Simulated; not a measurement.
# Os3Au: one candidate structure, part 2 of 2

Aim: relax Os3Au from this start, Li3N type (P6/mmm, No. 191), and see where it ends.

DFT PBE, scalar-relativistic, plane waves, PAW. The steps go on from the part before.

**4. The relaxation (candidate A)**

input.yaml

```yaml
crystal:
  lattice:
    - [4.5260838637, 0.0, 0.0]
    - [-2.2630419319, 3.9197036057, 0.0]
    - [0.0, 0.0, 4.8923357981]
  atoms:
    - { symbol: Os, position: [0.0, 0.0, 0.5] }
    - { symbol: Os, position: [0.3333333333, 0.6666666667, 0.0] }
    - { symbol: Os, position: [0.6666666667, 0.3333333333, 0.0] }
    - { symbol: Au, position: [0.0, 0.0, 0.0] }
basis:
  ecutwfc: 420
kpoints:
  mp_grid: { grid: [12, 12, 10] }
hamiltonian:
  xc: pbe
scf:
  occupations: { method: gaussian, width: 0.1 }
output:
  forces: true
  stress: true
  eigenvalues: true
  write_density: true
  write_potential: true
  elf: true
  volumetric_format: npy
relax:
  adjacent_minimum: "off"
  f_tol: 0.01
  max_steps: 80
  cell: { stress_tol: 0.05 }
```

Launch:

```
> dft run input.yaml --threads 1 --pin off --max-ram 2560MiB --backend cpu --events-out ev --progress --plain --runs-dir out
```

Output:

```text
Warning: RAYON_NUM_THREADS=1 ignored (pool sized by the plan → 1); use --threads N
Engine: dft, x86_64-unknown-linux-gnu
Pseudopotentials: kind: paw
Pseudopotential: Os, paw, valence charge 16, recommended cutoff 420 eV (normal), Os.paw
Pseudopotential: Au, paw, valence charge 19, recommended cutoff 420 eV (normal), Au.paw
Functional definition: PBE
  parameter kappa = 0.804
  parameter beta = 0.06672455060314922
  exchange = pbe_x(kappa = kappa, mu = beta*pi^2/3)
  correlation = pbe_c(beta = beta)
Crystal: 4 atoms, lattice volume = 86.794 Å³
Basis set: ecut = 420 eV, 1691 PW (Γ), exchange–correlation on 64×64×72 points (8 copies of the dense FFT grid, shifted against one another)
Bands: 41, of which v1, the nominal top of the filled ones, is band 34 counted from 1 (33 counted from 0)
Symmetry: 24 space group operations
Space group: P6/mmm (ITA 191), of the structure as read, at distance tolerance 4.4e-5 Å
k-points: 114 of 1440
Non-local potential: Os, projectors of the file, l = 0: 3, l = 1: 2, l = 2: 2, l = 3: 1
Non-local potential: Au, projectors of the file, l = 0: 3, l = 1: 2, l = 2: 2, l = 3: 1
PAW form: soft (Blöchl's): semilocal exchange-correlation on the pseudo side does not see the compensation charge
PAW one-centre angular grid: Os, 590 points (default); XC on 64 Gauss nodes
PAW one-centre angular grid: Au, 590 points (default); XC on 64 Gauss nodes
Initial density: superposition of atomic densities (neutral atoms: chi_scale 0, normalization atom), corrected by the library's trained network
Initial wavefunctions: pseudopotential atomic-orbital guess
Functional: x = pbe(κ = 0.804, μ = 0.2195149727645171), c = pbe(β = 0.06672455060314922)
SCF iter   1: F=—  HF=-47292.434027 eV  |F-HF|=—  |Δ(HF+E_count)|=         —  Δρ=1.30e-2  dr2=2.82e-1  ethr=1.77e-3  ⟨swp⟩=5.8  Hψ=16391  notcnv=0
preconditioner: auto → LDOS  [metal: Δε(μ)=0.001 eV  Ē_g=5.538 eV  σ=0.100 eV  W_gap=0.01  n_scr=22 (ndim 8)  ℏωp=23.6 eV  f_vac=0.038  D(μ)=8.55/eV (n_scr^D=108)  β→1.0]
SCF iter   2: F=—  HF=-47292.425968 eV  |F-HF|=—  |Δ(HF+E_count)|=   8.06e-3  Δρ=1.25e-2  dr2=8.77e-2  ethr=4.21e-4  ⟨swp⟩=2.3  Hψ=7598  notcnv=0  defer=100
SCF iter   3: F=—  HF=-47292.405863 eV  |F-HF|=—  |Δ(HF+E_count)|=   2.01e-2  Δρ=1.27e-3  dr2=1.10e-3  ethr=1.31e-4  ⟨swp⟩=2.0  Hψ=5436  notcnv=0  defer=100
SCF iter   4: F=—  HF=-47292.405810 eV  |F-HF|=—  |Δ(HF+E_count)|=   5.26e-5  Δρ=4.05e-4  dr2=1.84e-4  ethr=1.64e-6  ⟨swp⟩=2.0  Hψ=6738  notcnv=0  defer=100
SCF iter   5: F=—  HF=-47292.405829 eV  |F-HF|=—  |Δ(HF+E_count)|=   1.92e-5  Δρ=1.79e-4  dr2=3.80e-5  ethr=2.75e-7  ⟨swp⟩=2.1  Hψ=5349  notcnv=0  defer=100
SCF iter   6: F=—  HF=-47292.405839 eV  |F-HF|=—  |Δ(HF+E_count)|=   9.23e-6  Δρ=7.61e-5  dr2=8.56e-6  ethr=5.67e-8  ⟨swp⟩=2.0  Hψ=6122  notcnv=0  defer=98
SCF iter   7: F=—  HF=-47292.405838 eV  |F-HF|=—  |Δ(HF+E_count)|=   4.53e-7  Δρ=1.97e-5  dr2=6.92e-7  ethr=1.28e-8  ⟨swp⟩=1.3  Hψ=4604  notcnv=0  defer=96
SCF iter   8: F=-47292.405838 eV  HF=-47292.405838 eV  |F-HF|=5.15e-8  |Δ(HF+E_count)|=   8.62e-8  Δρ=8.15e-6  dr2=7.36e-8  ethr=1.49e-10  ⟨swp⟩=12.1  Hψ=30533  notcnv=0
SCF 1 converged in 8 iterations: F = -47292.405838 eV  dr2 = 7.36e-8
relax step   1: F+E_penalty+E_count = -47292.40583810 eV  Δ(F+E_penalty+E_count) = +0.000e0 eV  max|allowed force component| = 3.123e-17 eV/Å  Δτ_max = 0.0000 Å  P = -0.002 GPa  Ω = 86.794 Å³  (8 SCF iters, dr2 threshold 1.00e-7 eV, accepted)
Crystal: 4 atoms, lattice volume = 86.856 Å³
Basis set: ecut = 420 eV, 1667 PW (Γ), exchange–correlation on 64×64×72 points (8 copies of the dense FFT grid, shifted against one another)
Initial density: handed on by an earlier stage of this run
Initial wavefunctions: those handed on with the density
iter 1 solved again at ethr=3.53e-6 eV; its pass at ethr=3.10e-3 eV (dr2=2.36e-3 eV) is discarded
SCF iter   1: F=—  HF=-47292.407505 eV  |F-HF|=—  |Δ(HF+E_count)|=         —  Δρ=1.71e-3  dr2=2.60e-3  ethr=3.53e-6  ⟨swp⟩=2.1  Hψ=23355  notcnv=0
preconditioner: auto → LDOS  [metal: Δε(μ)=0.002 eV  Ē_g=5.552 eV  σ=0.100 eV  W_gap=0.01  n_scr=22 (ndim 8)  ℏωp=23.6 eV  f_vac=0.037  D(μ)=9.16/eV (n_scr^D=120)  β→1.0]
SCF iter   2: F=—  HF=-47292.407400 eV  |F-HF|=—  |Δ(HF+E_count)|=   1.05e-4  Δρ=1.47e-3  dr2=1.10e-3  ethr=3.53e-6  ⟨swp⟩=2.3  Hψ=6419  notcnv=0
SCF iter   3: F=—  HF=-47292.407171 eV  |F-HF|=—  |Δ(HF+E_count)|=   2.29e-4  Δρ=4.26e-4  dr2=3.05e-4  ethr=1.65e-6  ⟨swp⟩=2.0  Hψ=5404  notcnv=0
SCF iter   4: F=—  HF=-47292.407148 eV  |F-HF|=—  |Δ(HF+E_count)|=   2.35e-5  Δρ=1.88e-4  dr2=7.87e-5  ethr=4.55e-7  ⟨swp⟩=1.0  Hψ=4675  notcnv=0
SCF iter   5: F=—  HF=-47292.407141 eV  |F-HF|=—  |Δ(HF+E_count)|=   7.03e-6  Δρ=7.19e-5  dr2=7.42e-6  ethr=1.17e-7  ⟨swp⟩=1.4  Hψ=4721  notcnv=0
SCF iter   6: F=—  HF=-47292.407140 eV  |F-HF|=—  |Δ(HF+E_count)|=   4.24e-7  Δρ=1.59e-5  dr2=4.24e-7  ethr=1.11e-8  ⟨swp⟩=1.9  Hψ=5536  notcnv=0
SCF iter   7: F=-47292.407140 eV  HF=-47292.407140 eV  |F-HF|=3.36e-9  |Δ(HF+E_count)|=   6.26e-8  Δρ=3.95e-6  dr2=1.02e-8  ethr=5.97e-10  ⟨swp⟩=8.6  Hψ=27946  notcnv=0
SCF 2 converged in 7 iterations: F = -47292.407140 eV  dr2 = 1.02e-8
relax step   2: F+E_penalty+E_count = -47292.40714021 eV  Δ(F+E_penalty+E_count) = -1.302e-3 eV  max|allowed force component| = 3.932e-17 eV/Å  Δτ_max = 0.0000 Å  P = +0.312 GPa  Ω = 86.856 Å³  energy of the carried Pulay correction = -1.652e-5 eV  (7 SCF iters, dr2 threshold 4.00e-7 eV, accepted)
Crystal: 4 atoms, lattice volume = 86.980 Å³
iter 1 solved again at ethr=3.96e-7 eV; its pass at ethr=3.10e-3 eV (dr2=2.65e-4 eV) is discarded
SCF iter   1: F=—  HF=-47292.407758 eV  |F-HF|=—  |Δ(HF+E_count)|=         —  Δρ=4.43e-4  dr2=2.01e-4  ethr=3.96e-7  ⟨swp⟩=3.0  Hψ=20830  notcnv=0
preconditioner: auto → LDOS  [metal: Δε(μ)=0.003 eV  Ē_g=5.538 eV  σ=0.100 eV  W_gap=0.02  n_scr=22 (ndim 8)  ℏωp=23.6 eV  f_vac=0.035  D(μ)=8.94/eV (n_scr^D=120)  β→1.0]
SCF iter   2: F=—  HF=-47292.407747 eV  |F-HF|=—  |Δ(HF+E_count)|=   1.13e-5  Δρ=3.58e-4  dr2=1.16e-4  ethr=3.00e-7  ⟨swp⟩=2.0  Hψ=6303  notcnv=0
SCF iter   3: F=—  HF=-47292.407730 eV  |F-HF|=—  |Δ(HF+E_count)|=   1.67e-5  Δρ=7.62e-5  dr2=5.08e-6  ethr=1.73e-7  ⟨swp⟩=1.7  Hψ=6194  notcnv=0
SCF iter   4: F=—  HF=-47292.407730 eV  |F-HF|=—  |Δ(HF+E_count)|=   4.99e-7  Δρ=1.60e-5  dr2=4.51e-7  ethr=7.58e-9  ⟨swp⟩=1.4  Hψ=4779  notcnv=0
SCF iter   5: F=-47292.407730 eV  HF=-47292.407730 eV  |F-HF|=7.01e-8  |Δ(HF+E_count)|=   6.53e-9  Δρ=6.73e-6  dr2=9.06e-8  ethr=5.97e-10  ⟨swp⟩=8.9  Hψ=28587  notcnv=0
SCF 3 converged in 5 iterations: F = -47292.407730 eV  dr2 = 9.06e-8
relax step   3: F+E_penalty+E_count = -47292.40772979 eV  Δ(F+E_penalty+E_count) = -5.896e-4 eV  max|allowed force component| = 2.082e-17 eV/Å  Δτ_max = 0.0000 Å  P = -0.071 GPa  Ω = 86.980 Å³  energy of the carried Pulay correction = -6.063e-5 eV  (5 SCF iters, dr2 threshold 4.00e-7 eV, accepted)
Crystal: 4 atoms, lattice volume = 86.941 Å³
iter 1 solved again at ethr=1.66e-8 eV; its pass at ethr=3.10e-3 eV (dr2=1.12e-5 eV) is discarded
SCF iter   1: F=—  HF=-47292.407759 eV  |F-HF|=—  |Δ(HF+E_count)|=         —  Δρ=9.20e-5  dr2=1.28e-5  ethr=1.66e-8  ⟨swp⟩=2.1  Hψ=18668  notcnv=0
preconditioner: auto → LDOS  [metal: Δε(μ)=0.002 eV  Ē_g=5.540 eV  σ=0.100 eV  W_gap=0.01  n_scr=22 (ndim 8)  ℏωp=23.6 eV  f_vac=0.035  D(μ)=8.96/eV (n_scr^D=120)  β→1.0]
SCF iter   2: F=—  HF=-47292.407753 eV  |F-HF|=—  |Δ(HF+E_count)|=   5.83e-6  Δρ=6.64e-5  dr2=2.85e-6  ethr=1.66e-8  ⟨swp⟩=2.3  Hψ=6217  notcnv=0
SCF iter   3: F=—  HF=-47292.407752 eV  |F-HF|=—  |Δ(HF+E_count)|=   3.13e-7  Δρ=3.89e-5  dr2=1.89e-6  ethr=4.25e-9  ⟨swp⟩=2.0  Hψ=7845  notcnv=0
SCF iter   4: F=—  HF=-47292.407752 eV  |F-HF|=—  |Δ(HF+E_count)|=   2.15e-7  Δρ=1.49e-5  dr2=3.46e-7  ethr=2.82e-9  ⟨swp⟩=1.0  Hψ=4674  notcnv=0
SCF iter   5: F=—  HF=-47292.407752 eV  |F-HF|=—  |Δ(HF+E_count)|=   5.06e-8  Δρ=5.53e-6  dr2=6.80e-8  ethr=5.16e-10  ⟨swp⟩=2.0  Hψ=5511  notcnv=0
SCF iter   6: F=-47292.407752 eV  HF=-47292.407752 eV  |F-HF|=1.54e-9  |Δ(HF+E_count)|=   6.16e-9  Δρ=1.05e-6  dr2=1.92e-9  ethr=1.92e-11  ⟨swp⟩=6.8  Hψ=26545  notcnv=0
SCF 4 converged in 6 iterations: F = -47292.407752 eV  dr2 = 1.92e-9
relax step   4: F+E_penalty+E_count = -47292.40775210 eV  Δ(F+E_penalty+E_count) = -2.231e-5 eV  max|allowed force component| = 5.204e-17 eV/Å  Δτ_max = 0.0000 Å  P = -0.001 GPa  Ω = 86.941 Å³  energy of the carried Pulay correction = -4.717e-5 eV  (6 SCF iters, dr2 threshold 1.29e-8 eV, accepted)
Initial wavefunctions: pseudopotential atomic-orbital guess (no wavefunctions were taken with the density)
iter 1 solved again at ethr=1.24e-7 eV; its pass at ethr=3.10e-3 eV (dr2=8.28e-5 eV) is discarded
SCF iter   1: F=—  HF=-47292.407701 eV  |F-HF|=—  |Δ(HF+E_count)|=         —  Δρ=1.03e-4  dr2=2.06e-7  ethr=1.24e-7  ⟨swp⟩=3.5  Hψ=28277  notcnv=0
preconditioner: auto → LDOS  [metal: Δε(μ)=0.002 eV  Ē_g=5.541 eV  σ=0.100 eV  W_gap=0.01  n_scr=22 (ndim 8)  ℏωp=23.6 eV  f_vac=0.036  D(μ)=8.97/eV (n_scr^D=120)  β→1.0]
SCF iter   2: F=—  HF=-47292.407801 eV  |F-HF|=—  |Δ(HF+E_count)|=   1.01e-4  Δρ=3.43e-6  dr2=9.54e-9  ethr=3.07e-10  ⟨swp⟩=2.0  Hψ=7786  notcnv=0
SCF iter   3: F=—  HF=-47292.407801 eV  |F-HF|=—  |Δ(HF+E_count)|=  8.22e-10  Δρ=3.31e-6  dr2=5.76e-9  ethr=1.42e-11  ⟨swp⟩=2.0  Hψ=8168  notcnv=0
SCF iter   4: F=—  HF=-47292.407801 eV  |F-HF|=—  |Δ(HF+E_count)|=   1.38e-9  Δρ=8.17e-7  dr2=3.62e-10  ethr=8.60e-12  ⟨swp⟩=1.3  Hψ=4712  notcnv=0
SCF iter   5: F=—  HF=-47292.407801 eV  |F-HF|=—  |Δ(HF+E_count)|=  2.91e-11  Δρ=2.95e-7  dr2=6.37e-11  ethr=1.00e-12  ⟨swp⟩=1.1  Hψ=4687  notcnv=0
SCF iter   6: F=-47292.407801 eV  HF=-47292.407801 eV  |F-HF|=7.28e-12  |Δ(HF+E_count)|=  1.46e-11  Δρ=5.96e-8  dr2=1.70e-12  ethr=1.00e-12  ⟨swp⟩=6.0  Hψ=19548  notcnv=0
SCF 5 converged in 6 iterations: F = -47292.407801 eV  dr2 = 1.70e-12
relax step   5: F+E_penalty+E_count = -47292.40780129 eV  Δ(F+E_penalty+E_count) = -4.919e-5 eV  max|allowed force component| = 4.973e-17 eV/Å  Δτ_max = 0.0000 Å  P = -0.001 GPa  Ω = 86.941 Å³  stress off target by 1.78e-3 GPa  SCF on the basis re-selected at this cell (its energy is not comparable with the rows above)  (6 SCF iters)
basis re-selected at this cell: Δ(F+E_penalty+E_count) = -4.919e-5 eV, ΔP = -0.000 GPa vs the last step (what re-selecting the basis moved, of the pressure what is left beyond the Pulay correction that the steps carried, after the strain that the cell walked since its last selection, with what the two solves' SCF thresholds leave and, on support functions, any second-order correction that the steps lacked; it is no measure of the basis error at this ecutwfc). This SCF's stress stands 1.78e-3 GPa from its target on what of the cell is left free (relax.cell.stress_tol is 5.00e-2 GPa) and its largest allowed force component is 4.97e-17 eV/Å (relax.f_tol is 1.00e-2 eV/Å): within both
SCF converged after 6 iterations
Free energy (F): -47292.407801 eV
Harris-Foulkes:  -47292.407801 eV  (|F-HF|=7.28e-12)
Internal energy: -47292.362972 eV  (E = F + TS)
E sigma→0 (E₀):  -47292.385387 eV
Entropy (-TS):   -0.044829 eV (-11.207 meV/atom)
Fermi energy:    14.946819 eV
--- Per-component energies (eV) ---
  E_band       = -1017.741489
  E_kinetic    = 2289.016900
  E_local      = -7520.336795  (includes V_loc(G=0)·N_el)
  E_nonlocal   = 63.343369
  E_hartree    = 3127.216695
  E_xc         = -1021.030542
  E_vxc        = -1117.529538  (∫ρ·V_xc dr)
  E_paw        = -36739.691417  (= ΣΔE_a)
  E_vpaw       = -986.670045  (= ΣTr[D̂ρ^β])
  E_aug_tail   = 0.001207  (compensation charges beyond the density's cutoff)
  E_ewald      = -7490.882389
  E_smearing   = -0.044829  (= −TS)
  E_closure    = -0.000000  (closes the sum)
  Σ components = -47292.407801   (vs F -47292.407801, Δ=0.00e0)
--- Forces (eV/Å), atoms counted from 1 ---
  atom   1  Os    -0.00000000    -0.00000000     0.00000000
  atom   2  Os     0.00000000     0.00000000    -0.00000000
  atom   3  Os    -0.00000000     0.00000000     0.00000000
  atom   4  Au     0.00000000    -0.00000000     0.00000000
  max |Σ_I F_I| component: 4.63e-18 eV/Å
--- Stress (GPa, compression-positive) ---
       -0.000481       0.000000       0.000000
        0.000000      -0.000481       0.000000
        0.000000       0.000000      -0.001785
  P = ⅓ Tr σ = -0.0009 GPa (-0.009 kbar)
--- Band table (eV; the first three rows and the last of 114) ---
  k-point 0: bands = ["-91.9554", "-71.2115", "-71.1316", "-70.5785", "-43.4508", "-43.3752", "-43.3752", "-30.9195", "-30.9195", "-30.5430", "-30.4179", "-30.4161", "-30.3796", "-30.3796", "-29.8234", "-29.8234", "5.7873", "7.2215", "8.6814", "8.6814", "9.1864", "9.1864", "11.5204", "11.7777", "11.7777", "12.4039", "12.4039", "12.5969", "12.5969", "14.3867", "14.3867", "14.7126", "15.0149", "15.0149", "15.2147", "15.5628", "15.5628", "15.6685", "19.0788", "21.7105", "21.7105"]
  k-point 1: bands = ["-91.9554", "-71.2115", "-71.1316", "-70.5785", "-43.4498", "-43.3752", "-43.3752", "-30.9195", "-30.9195", "-30.5429", "-30.4198", "-30.4179", "-30.3796", "-30.3796", "-29.8235", "-29.8235", "5.8218", "7.3317", "8.7220", "8.7220", "9.1894", "9.1894", "11.5609", "11.7497", "11.7497", "12.3582", "12.3582", "12.6068", "12.6068", "14.4328", "14.4328", "14.7357", "14.8039", "14.9565", "14.9565", "15.5292", "15.5292", "15.5987", "19.3604", "21.8640", "21.8640"]
  k-point 2: bands = ["-91.9554", "-71.2115", "-71.1316", "-70.5786", "-43.4473", "-43.3752", "-43.3752", "-30.9195", "-30.9195", "-30.5425", "-30.4292", "-30.4180", "-30.3796", "-30.3796", "-29.8237", "-29.8237", "5.9027", "7.6703", "8.8347", "8.8347", "9.1975", "9.1975", "11.6676", "11.6676", "11.6710", "12.2566", "12.2566", "12.6209", "12.6209", "13.9962", "14.5477", "14.5477", "14.7916", "14.7916", "14.7976", "15.1946", "15.4679", "15.4679", "19.9453", "22.2767", "22.2767"]
  k-point 113: bands = ["-91.9554", "-71.1718", "-71.1718", "-70.5788", "-43.4405", "-43.3739", "-43.3739", "-30.9848", "-30.6492", "-30.6492", "-30.4801", "-30.4801", "-30.4536", "-30.3190", "-29.8246", "-29.8246", "7.6585", "7.6585", "8.0049", "8.9752", "8.9752", "9.6925", "10.5054", "11.7005", "11.7005", "13.0812", "13.2775", "13.6096", "13.6096", "13.8276", "13.8276", "14.2880", "14.2880", "14.6764", "14.6764", "15.5942", "15.7717", "15.9359", "15.9359", "16.7343", "18.4313"]
--- Relaxed structure (4 steps of the walk, 4 accepted, 1 SCFs on fresh bases) ---
  F+E_penalty+E_count = -47292.40780129 eV   max|allowed force component| = 4.973e-17 eV/Å   (the final SCF, on the basis selected at the relaxed cell)
  cell:  # Å, volume = 86.9405 Å³
    - [4.519765321518972, 2.8827228375244974e-11, -1.2557004686186814e-45]
    - [-2.259882660784451, 3.9142315875649567, -1.7050208188523179e-34]
    - [5.924916190752939e-87, -2.128103353671794e-34, 4.914279022018382]
  atoms:
    - { symbol: Os, position: [5.485654712375669e-37, 8.189096838902208e-36, 0.49999999999999994] }
    - { symbol: Os, position: [0.3333333333333333, 0.6666666666666667, -5.345529420184391e-51] }
    - { symbol: Os, position: [0.6666666666666667, 0.3333333333333333, -1.3363823550460978e-51] }
    - { symbol: Au, position: [3.2060834209420047e-35, 2.8661838935935763e-35, 0.0] }
```

It took 51 s on 1 thread of Intel Xeon 6975P-C (Granite Rapids), shared host; peak memory 0.62 GiB.

Relaxation path:

```csv
step,E - E(step 1) (eV/cell),largest force component (eV/Å),pressure (GPa),volume (Å³)
1,0.0000,0.0000,0.00,86.79
2,-0.0013,0.0000,0.31,86.86
3,-0.0019,0.0000,-0.07,86.98
4,-0.0019,0.0000,0.00,86.94
5,-0.0020,0.0000,0.00,86.94
```

Step 1 is the start. Step 5 repeats the geometry before it on a plane-wave basis chosen anew for that cell, so its energy need not be comparable with the rows above.

|  | before | after | change |
| --- | --- | --- | --- |
| a (Å) | 4.526 | 4.520 | -0.1 % |
| b (Å) | 4.526 | 4.520 | -0.1 % |
| c (Å) | 4.892 | 4.914 | +0.4 % |
| volume (Å³/atom) | 21.70 | 21.74 | +0.2 % |
| shortest distance (Å) | 2.446 | 2.457 | +0.4 % |
| space group (0.01 Å) | P6/mmm | P6/mmm | same |

Forces and stress were held to the start's 24 operations: a distortion of lower symmetry was not tested.

Density in a lattice plane of the grid's cell (edges 4.52 and 4.52 Å, at 1.000 of the third edge), which holds Os and Au.

Ten even steps from '0' (0.41 e/Å³) to '9' (15.07 e/Å³):
```
864200000000000000012478
532000000000000000012456
210000000111100000012333
000000012332100000001111
000001234443200000000000
000002345543100000000000
000013455542100000000000
000023444421000000000000
000023333210000000000000
000011221000000012211000
000000000000001233332000
000000000000012444432000
000000000000124555431000
000000000000134554320000
000000000000234443210000
011110000000123321000000
233321000000111100000001
565421000000000000000023
887421000000000000000246
986310000000000000001368
```
Columns run along the first of these edges and rows up along the second, over one cell in 24 and 20 even steps from the bottom left corner. Atoms in the plane (fractional): Os at (0.33, 0.67), Os at (0.67, 0.33), Au at (0.00, 0.00).

ELF in the same plane.

Values, 12 rows by 12 columns:
```
0.64 0.51 0.34 0.30 0.29 0.35 0.35 0.29 0.30 0.34 0.51 0.64
0.45 0.34 0.29 0.30 0.54 0.62 0.54 0.29 0.29 0.34 0.45 0.51
0.30 0.30 0.30 0.64 0.62 0.64 0.64 0.30 0.30 0.30 0.34 0.34
0.35 0.29 0.54 0.62 0.32 0.62 0.54 0.30 0.34 0.30 0.29 0.30
0.42 0.35 0.62 0.64 0.62 0.60 0.39 0.39 0.30 0.30 0.29 0.29
0.46 0.35 0.54 0.64 0.54 0.39 0.43 0.39 0.54 0.64 0.54 0.35
0.42 0.29 0.29 0.30 0.30 0.39 0.39 0.60 0.62 0.64 0.62 0.35
0.35 0.30 0.29 0.30 0.34 0.30 0.54 0.62 0.32 0.62 0.54 0.29
0.30 0.34 0.34 0.30 0.30 0.30 0.64 0.64 0.62 0.64 0.30 0.30
0.45 0.51 0.45 0.34 0.29 0.29 0.54 0.62 0.54 0.30 0.29 0.34
0.64 0.64 0.51 0.34 0.30 0.29 0.35 0.35 0.29 0.30 0.34 0.51
0.79 0.64 0.45 0.30 0.35 0.42 0.46 0.42 0.35 0.30 0.45 0.64
```
Columns run along the first of these edges and rows up along the second, over one cell in 12 and 12 even steps from the bottom left corner. Atoms in the plane (fractional): Os at (0.33, 0.67), Os at (0.67, 0.33), Au at (0.00, 0.00).

Both are smooth fields of the valence electrons: close to the nuclei they are not physical.

Outside the cores ELF peaks at 0.48 between the atoms, 1.4 Å from Os.

**5. Ranking**

This closing draws on all 2 parts.

Formation energies count from the elements, computed with the same settings in runs not shown here.

Rows marked E are candidates relaxed earlier by the same steps.

| candidate | start | space group at the end | atoms | volume (Å³/atom) | energy above the lowest (meV/atom) | gap on the mesh (eV) | formation energy (eV/atom) |
| --- | --- | --- | --- | --- | --- | --- | --- |
| E1 | Cu3Au (L1_2) type (Pm-3m, No. 221) | Pm-3m | 4 | 15.00 | 0.0 | 0.00 | +0.690 |
| A | Li3N type (P6/mmm, No. 191) | P6/mmm | 4 | 21.74 | 1955.8 | 0.00 | +2.646 |
| E2 | ReO3 type (Pm-3m, No. 221) | Pm-3m | 4 | 28.91 | 3511.2 | 0.00 | +4.201 |

What this shows: The lowest is E1, in Pm-3m; A follows 1956 meV/atom higher. The ranking holds among these candidates alone. The lowest formation energy here, +0.69 eV/atom, is positive, so the elements lie lower than the structures tried; another structure of the compound can lie lower. The runs treat Au, Os without spin-orbit coupling.
